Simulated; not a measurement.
# CsTi: the cost of one run

Program: an electronic-structure code. Level of theory: DFT PBE, scalar-relativistic, plane waves, PAW. These are calculated values, not measurements.

## Step 1: Starting point

It takes space group P6_3/mmc (No. 194, hexagonal). The conventional cell has a = 4.472 Å, b = 4.472 Å, c = 6.388 Å, α = 90.00°, β = 90.00°, γ = 120.00°. Cs (site symmetry -3m) is surrounded by 6 Ti at 3.04 Å and 2 Cs at 3.19 Å. Around Ti (site symmetry -6m2) lie 6 Cs at 3.04 Å.

Structure file:

```
Cs Ti
1.0
     4.47160    0.00000    0.00000
    -2.23580    3.87252    0.00000
     0.00000    0.00000    6.38799
Cs Ti
2 2
Cartesian
  0.0000 0.0000 0.0000
  0.0000 0.0000 3.1940
  0.0000 2.5817 1.5970
  2.2358 1.2908 4.7910
```

This is candidate A: nickel arsenide type (P6_3/mmc, No. 194).

(A quick probe on a coarse mesh, which set the mesh and smearing, is not shown.)

## Step 3: A loose first relaxation (candidate A)

input.yaml

```yaml
crystal:
  lattice:
    - [4.4715952639, 0.0, 0.0]
    - [-2.235797632, 3.872515094, 0.0]
    - [0.0, 0.0, 6.3879937699]
  atoms:
    - { symbol: Cs, position: [0.0, 0.0, 0.0] }
    - { symbol: Cs, position: [0.0, 0.0, 0.5] }
    - { symbol: Ti, position: [0.3333333333, 0.6666666667, 0.25] }
    - { symbol: Ti, position: [0.6666666667, 0.3333333333, 0.75] }
basis:
  ecutwfc: 420
kpoints:
  mp_grid: { grid: [6, 6, 4] }
hamiltonian:
  xc: pbe
scf:
  occupations: { method: gaussian, width: 0.1 }
  lower_state_search: "off"
output:
  forces: true
  stress: true
  eigenvalues: true
relax:
  adjacent_minimum: "off"
  f_tol: 0.04
  max_steps: 70
  cell: { stress_tol: 0.4 }
```

Started as:

```console
dft run input.yaml --threads 1 --pin off --max-ram 2560MiB --backend cpu --events-out ev --progress --plain --runs-dir out
```

What time and memory should one allow on 1 thread of Arm Neoverse V2, shared host?

About 42 s, with a peak of 0.46 GiB.
